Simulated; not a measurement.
# CuF (P4/mmm): convergence with scf convergence dr2 threshold

Aim: find how far scf convergence dr2 threshold must go before the results for CuF settle, at PBE. This setting moves, with any that are tied to it; all else stays.

All numbers are computed with an electronic-structure code; they aren't measurements. Logs are shortened: lines on timing, memory, paths and dates and some standing lists are left out, and cuts for length are marked.

## (1) Starting point

It takes space group P4/mmm (No. 123, tetragonal). Conventional cell: a = 2.471 Å, b = 2.471 Å, c = 3.417 Å, α = 90.00°, β = 90.00°, γ = 90.00°. Cu (site symmetry 4/mmm) is surrounded by 8 F at 2.44 Å and 4 Cu at 2.47 Å. F (site symmetry 4/mmm) is surrounded by 8 Cu at 2.44 Å and 4 F at 2.47 Å.

The cell was built by a generator and needn't be a form met in nature.

## (2) With scf convergence dr2 threshold 0.01

Contents of input.yaml:

```yaml
crystal:
  lattice:
    - [2.47100655, 0.0, 0.0]
    - [0.0, 2.47100655, 0.0]
    - [0.0, 0.0, 3.41650139]
  atoms:
    - { symbol: Cu, position: [0.0, 0.0, 0.0] }
    - { symbol: F, position: [0.5, 0.5, 0.5] }
hamiltonian:
  xc: pbe
  pseudopotentials: { kind: nc }
kpoints:
  mp_grid: { grid: [9, 9, 7] }
scf:
  occupations: { method: gaussian, width: 0.05 }
  convergence: { dr2_threshold: 0.01 }
output:
  forces: true
  stress: true
  eigenvalues: true
```

Potentials or basis: NC.

Launch:

```sh
dft run input.yaml --threads 2 --pin off --max-ram 5632MiB --backend cpu --events-out ev --progress --plain --runs-dir out
```

Run time: 3.3 s. Hardware: 2 threads of Arm Neoverse V1, shared host; peak memory 0.31 GiB.

What came out:

| Quantity | Value |
| --- | --- |
| Free energy | -5845.6495 eV |
| Pressure | 4.3 GPa |
| Band gap on the k mesh | none (metal or under the smearing width) |

## (3) With scf convergence dr2 threshold 0.001

input.yaml, as its differences from that of step 2:

```diff
@@ -15,3 +15,3 @@
   occupations: { method: gaussian, width: 0.05 }
-  convergence: { dr2_threshold: 0.01 }
+  convergence: { dr2_threshold: 0.001 }
 output:
```

Potentials or basis: NC.

Launch:

```sh
dft run input.yaml --threads 2 --pin off --max-ram 5632MiB --backend cpu --events-out ev --progress --plain --runs-dir out
```

Wall time 3.2 s (2 threads of Arm Neoverse V1, shared host); peak memory 0.31 GiB.

Results:

* Free energy: -5845.6496 eV
* Pressure: 4.3 GPa
* Band gap on the k mesh: none (metal or under the smearing width)

## (4) With scf convergence dr2 threshold 0.0001

input.yaml, as its differences from that of step 3:

```diff
@@ -15,3 +15,3 @@
   occupations: { method: gaussian, width: 0.05 }
-  convergence: { dr2_threshold: 0.001 }
+  convergence: { dr2_threshold: 0.0001 }
 output:
```

Launch:

```sh
dft run input.yaml --threads 2 --pin off --max-ram 5632MiB --backend cpu --events-out ev --progress --plain --runs-dir out
```

Wall time 3.3 s (2 threads of Arm Neoverse V1, shared host); peak memory 0.31 GiB.

Results:

```
Free energy            : -5845.6496 eV
Pressure               : 4.3 GPa
Band gap on the k mesh : none (metal or under the smearing width)
```

## (5) With scf convergence dr2 threshold 1e-05

input.yaml, as its differences from that of step 4:

```diff
@@ -15,3 +15,3 @@
   occupations: { method: gaussian, width: 0.05 }
-  convergence: { dr2_threshold: 0.0001 }
+  convergence: { dr2_threshold: 1.0e-05 }
 output:
```

Launch:

```sh
dft run input.yaml --threads 2 --pin off --max-ram 5632MiB --backend cpu --events-out ev --progress --plain --runs-dir out
```

It took 3.3 s on 2 threads of Arm Neoverse V1, shared host; peak memory 0.31 GiB.

What came out:

```
Free energy            : -5845.6496 eV
Pressure               : 4.3 GPa
Band gap on the k mesh : none (metal or under the smearing width)
```

## (6) With scf convergence dr2 threshold 1e-06

input.yaml, as its differences from that of step 5:

```diff
@@ -15,3 +15,3 @@
   occupations: { method: gaussian, width: 0.05 }
-  convergence: { dr2_threshold: 1.0e-05 }
+  convergence: { dr2_threshold: 1.0e-06 }
 output:
```

Potentials or basis: NC.

Launch:

```sh
dft run input.yaml --threads 2 --pin off --max-ram 5632MiB --backend cpu --events-out ev --progress --plain --runs-dir out
```

It took 3.4 s on 2 threads of Arm Neoverse V1, shared host; peak memory 0.31 GiB.

Results (log left out):

```
Free energy            : -5845.6496 eV
Pressure               : 4.3 GPa
Band gap on the k mesh : none (metal or under the smearing width)
```

## (7) With scf convergence dr2 threshold 1e-07

input.yaml, as its differences from that of step 6:

```diff
@@ -15,3 +15,3 @@
   occupations: { method: gaussian, width: 0.05 }
-  convergence: { dr2_threshold: 1.0e-06 }
+  convergence: { dr2_threshold: 1.0e-07 }
 output:
```

Launch:

```sh
dft run input.yaml --threads 2 --pin off --max-ram 5632MiB --backend cpu --events-out ev --progress --plain --runs-dir out
```

It took 3.3 s on 2 threads of Arm Neoverse V1, shared host; peak memory 0.31 GiB.

Results (log left out):

* Free energy: -5845.6496 eV
* Pressure: 4.3 GPa
* Band gap on the k mesh: none (metal or under the smearing width)

## (8) With scf convergence dr2 threshold 1e-09

input.yaml, as its differences from that of step 7:

```diff
@@ -15,3 +15,3 @@
   occupations: { method: gaussian, width: 0.05 }
-  convergence: { dr2_threshold: 1.0e-07 }
+  convergence: { dr2_threshold: 1.0e-09 }
 output:
```

Launch:

```sh
dft run input.yaml --threads 2 --pin off --max-ram 5632MiB --backend cpu --events-out ev --progress --plain --runs-dir out
```

Run time: 3.5 s. Hardware: 2 threads of Arm Neoverse V1, shared host; peak memory 0.31 GiB.

Results (log left out):

- Free energy: -5845.6496 eV
- Pressure: 4.3 GPa
- Band gap on the k mesh: none (metal or under the smearing width)

## (9) With scf convergence dr2 threshold 1e-11

input.yaml, as its differences from that of step 8:

```diff
@@ -15,3 +15,3 @@
   occupations: { method: gaussian, width: 0.05 }
-  convergence: { dr2_threshold: 1.0e-09 }
+  convergence: { dr2_threshold: 1.0e-11 }
 output:
```

Potentials or basis: NC.

Launch:

```sh
dft run input.yaml --threads 2 --pin off --max-ram 5632MiB --backend cpu --events-out ev --progress --plain --runs-dir out
```

The log of the run:

```text
Warning: RAYON_NUM_THREADS=2 ignored (pool sized by the plan → 2); use --threads N
Engine: dft, aarch64-unknown-linux-gnu
Pseudopotentials: kind: nc
Pseudopotential: Cu, nc, valence charge 19, recommended cutoff 1251.723767 eV (normal), Cu.nc.paw
Pseudopotential: F, nc, valence charge 7, recommended cutoff 1320 eV (normal), F.nc.paw
Functional definition: PBE
  parameter kappa = 0.804
  parameter beta = 0.06672455060314922
  exchange = pbe_x(kappa = kappa, mu = beta*pi^2/3)
  correlation = pbe_c(beta = beta)
Crystal: 2 atoms, lattice volume = 20.861 Å³
Basis set: ecut = 1320 eV, 2309 PW (Γ), exchange–correlation on 60×60×90 points (8 copies of the dense FFT grid, shifted against one another)
Bands: 17, of which v1, the nominal top of the filled ones, is band 13 counted from 1 (12 counted from 0)
Symmetry: 16 space group operations
Space group: P4/mmm (ITA 123), of the structure as read, at distance tolerance 2.8e-5 Å
k-points: 60 of 567
Non-local potential: Cu, projectors of the file, l = 0: 2, l = 1: 2, l = 2: 2, l = 3: 1
Non-local potential: F, projectors of the file, l = 0: 2, l = 1: 2, l = 2: 1
Initial density: superposition of atomic densities (chi_scale 0.1, normalization cell, long waves kept (reshape's long-wave potential 0.05 eV rms))
Initial wavefunctions: pseudopotential atomic-orbital guess
Functional: x = pbe(κ = 0.804, μ = 0.2195149727645171), c = pbe(β = 0.06672455060314922)
SCF iter   1: F=—  HF=-5851.480382 eV  |F-HF|=—  |Δ(HF+E_count)|=         —  Δρ=3.88e-1  dr2=2.72e1  ethr=3.10e-3  ⟨swp⟩=5.8  Hψ=5036  notcnv=0
preconditioner: auto → none  [metal: Δε(μ)=0.041 eV  Ē_g=15.474 eV  σ=0.050 eV  W_gap=0.38  n_scr=6 (ndim 8)  ℏωp=34.5 eV  f_vac=0.000  D(μ)=1.31/eV (n_scr^D=14)  sad-step TF]
SCF iter   2: F=—  HF=-5846.024466 eV  |F-HF|=—  |Δ(HF+E_count)|=    5.46e0  Δρ=9.92e-2  dr2=8.40e-1  ethr=3.10e-3  ⟨swp⟩=3.9  Hψ=2870  notcnv=0
SCF iter   3: F=—  HF=-5845.698115 eV  |F-HF|=—  |Δ(HF+E_count)|=   3.26e-1  Δρ=4.76e-2  dr2=1.45e-1  ethr=3.10e-3  ⟨swp⟩=2.1  Hψ=2143  notcnv=0
SCF iter   4: F=—  HF=-5845.659050 eV  |F-HF|=—  |Δ(HF+E_count)|=   3.91e-2  Δρ=1.68e-2  dr2=3.34e-2  ethr=5.57e-4  ⟨swp⟩=3.0  Hψ=2503  notcnv=0
SCF iter   5: F=—  HF=-5845.649662 eV  |F-HF|=—  |Δ(HF+E_count)|=   9.39e-3  Δρ=3.16e-3  dr2=3.96e-4  ethr=1.29e-4  ⟨swp⟩=2.1  Hψ=1734  notcnv=0
SCF iter   6: F=—  HF=-5845.649609 eV  |F-HF|=—  |Δ(HF+E_count)|=   5.29e-5  Δρ=9.44e-4  dr2=3.07e-5  ethr=1.52e-6  ⟨swp⟩=3.0  Hψ=1868  notcnv=0
SCF iter   7: F=—  HF=-5845.649606 eV  |F-HF|=—  |Δ(HF+E_count)|=   2.89e-6  Δρ=1.03e-4  dr2=3.47e-7  ethr=1.18e-7  ⟨swp⟩=2.6  Hψ=1630  notcnv=0
SCF iter   8: F=—  HF=-5845.649600 eV  |F-HF|=—  |Δ(HF+E_count)|=   6.07e-6  Δρ=1.03e-5  dr2=5.90e-9  ethr=1.34e-9  ⟨swp⟩=2.8  Hψ=1892  notcnv=0
SCF iter   9: F=—  HF=-5845.649600 eV  |F-HF|=—  |Δ(HF+E_count)|=  5.16e-10  Δρ=1.05e-6  dr2=4.79e-11  ethr=2.27e-11  ⟨swp⟩=2.1  Hψ=1366  notcnv=0
SCF iter  10: F=-5845.649600 eV  HF=-5845.649600 eV  |F-HF|=7.28e-12  |Δ(HF+E_count)|=  9.64e-11  Δρ=1.81e-7  dr2=3.31e-12  ethr=1.00e-12  ⟨swp⟩=6.0  Hψ=4699  notcnv=0
SCF 1 converged in 10 iterations: F = -5845.649600 eV  dr2 = 3.31e-12
SCF converged after 10 iterations
Free energy (F): -5845.649600 eV
Harris-Foulkes:  -5845.649600 eV  (|F-HF|=7.28e-12)
Internal energy: -5845.648523 eV  (E = F + TS)
E sigma→0 (E₀):  -5845.649062 eV
Entropy (-TS):   -0.001076 eV (-0.538 meV/atom)
Fermi energy:    11.105644 eV
--- Per-component energies (eV) ---
  E_band       = -427.385245
  E_kinetic    = 2860.428736
  E_local      = -5231.067646  (includes V_loc(G=0)·N_el)
  E_nonlocal   = -1012.143782
  E_hartree    = 1892.736175
  E_xc         = -795.554121
  E_vxc        = -830.074849  (∫ρ·V_xc dr)
  E_ewald      = -3560.047885
  E_smearing   = -0.001076  (= −TS)
  E_closure    = 0.000000  (closes the sum)
  Σ components = -5845.649600   (vs F -5845.649600, Δ=0.00e0)
--- Forces (eV/Å), atoms counted from 1 ---
  atom   1  Cu    -0.00000000    -0.00000000     0.00000000
  atom   2  F      0.00000000    -0.00000000     0.00000000
  max |Σ_I F_I| component: 4.10e-29 eV/Å
--- Stress (GPa, compression-positive) ---
       12.157593       0.000000       0.000000
        0.000000      12.157593       0.000000
        0.000000       0.000000     -11.349696
  P = ⅓ Tr σ = 4.3218 GPa (43.218 kbar)
--- Band table (eV; the first three rows and the last of 60) ---
  k-point 0: bands = ["-99.8487", "-57.2495", "-57.2495", "-57.1571", "-12.2012", "5.9777", "7.4330", "8.4841", "8.4841", "8.4997", "10.2615", "10.4992", "10.4992", "10.7448", "22.9015", "24.9494", "30.6599"]
  k-point 1: bands = ["-99.8487", "-57.2495", "-57.2495", "-57.1574", "-12.1769", "5.0721", "8.2772", "8.4271", "8.4271", "8.5058", "10.5773", "10.5773", "10.6501", "10.7454", "21.2585", "26.6558", "30.7842"]
  k-point 2: bands = ["-99.8487", "-57.2494", "-57.2494", "-57.1579", "-12.1215", "4.0084", "8.3115", "8.3115", "8.5196", "9.0012", "10.7407", "10.7407", "10.7467", "11.9196", "19.0110", "29.1705", "31.0307"]
  k-point 59: bands = ["-99.8337", "-57.3247", "-57.3246", "-57.1435", "-10.9090", "5.6906", "5.7120", "5.8524", "10.0966", "10.4513", "10.4995", "10.5315", "11.0639", "17.5021", "18.5054", "20.7501", "24.6716"]
```

It took 3.7 s on 2 threads of Arm Neoverse V1, shared host; peak memory 0.31 GiB.

What came out:

* Free energy: -5845.6496 eV
* Pressure: 4.3 GPa
* Band gap on the k mesh: none (metal or under the smearing width)

## (10) Result

```tsv
scf convergence dr2 threshold	energy less the tightest run, at zero smearing (meV/atom)	pressure (GPa)	SCF cycles	CPU time (s)	peak memory (GiB)
0.01	0.04	4.34	5	6.5	0.31
0.001	0.01	4.29	6	6.2	0.31
0.0001	0.01	4.29	6	6.5	0.31
1e-05	0.00	4.32	7	6.5	0.31
1e-06	0.00	4.32	7	6.7	0.31
1e-07	0.00	4.32	8	6.4	0.31
1e-09	0.00	4.32	9	6.7	0.31
1e-11	0.00	4.32	10	7.1	0.31
```

Against the tightest run, the energy stays within 1 meV/atom from 0.01 on; the pressure stays within 0.1 GPa from 0.01 on. The tightest run that finished is the yardstick and may itself not be fully converged.

Caveats: the run has no spin polarisation; semilocal functionals often make such compounds metallic where correlation or magnetic order opens a gap, which also shifts bond lengths.
